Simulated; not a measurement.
# Ti2C: the cost of one run

Computed with an electronic-structure code (DFT PBE, scalar-relativistic, plane waves, PAW, unless a step's input says otherwise).

3 further runs of the same task are left out: 1 that didn't finish, 2 set aside as unsound or not needed.

## Step 1: The system as given

Symmetry: R-3m, No. 166, trigonal system. The conventional cell has a = 3.084 Å, b = 3.084 Å, c = 14.516 Å, α = 90.00°, β = 90.00°, γ = 120.00°. Ti (site symmetry 3m) is surrounded by 3 C at 2.12 Å. Around C (site symmetry -3m) lie 6 Ti at 2.12 Å.

Coordinates:

```cif
data_structure
_symmetry_space_group_name_H-M 'R-3m:H'
_symmetry_Int_Tables_number 166
_cell_length_a 3.0839
_cell_length_b 3.0839
_cell_length_c 14.5165
_cell_angle_alpha 90.000
_cell_angle_beta 90.000
_cell_angle_gamma 120.000
_cell_volume 119.56
loop_
_atom_site_label
_atom_site_type_symbol
_atom_site_symmetry_multiplicity
_atom_site_Wyckoff_symbol
_atom_site_fract_x
_atom_site_fract_y
_atom_site_fract_z
_atom_site_occupancy
Ti1 Ti 6 c 0.33333 0.66667 0.91197 1
C1 C 3 b 0.66667 0.33333 0.83333 1
```

It goes back to an entry of the Materials Project, which need not be the stable form.

This cell was relaxed beforehand with the same method: volume 13.28 Å³/atom, gap on the mesh none (metal).

## Step 2: Relaxing at 8 GPa

At a set pressure the run lowers the enthalpy E + PV, so the energy alone may rise along the way.

input.yaml

```yaml
crystal:
  lattice:
    - [1.5419685247, 0.8902559428, 4.8388274589]
    - [-1.5419685247, 0.8902559428, 4.8388274589]
    - [0.0, -1.7805118856, 4.8388274589]
  atoms:
    - { symbol: Ti, position: [0.2453063281, 0.2453063281, 0.2453063281] }
    - { symbol: Ti, position: [0.7546936719, 0.7546936719, 0.7546936719] }
    - { symbol: C, position: [0.5, 0.5, 0.5] }
basis:
  ecutwfc: 420
kpoints:
  mp_grid: { grid: [18, 18, 18] }
hamiltonian:
  xc: pbe
scf:
  occupations: { method: fermi_dirac, width: 0.15 }
output:
  forces: true
  stress: true
  eigenvalues: true
relax:
  adjacent_minimum: "off"
  f_tol: 0.001
  max_steps: 60
  cell: { stress_tol: 0.02, p_target: 8.0 }
```

Run with:

```bash
$ dft run input.yaml --threads 1 --pin off --max-ram 3072MiB --backend cpu --events-out ev --progress --plain --runs-dir out
```

Q: Estimate wall time and peak memory on 1 thread of Intel Xeon 6975P-C (Granite Rapids), shared host.

About 1.9 min, with a peak of 0.7 GiB.
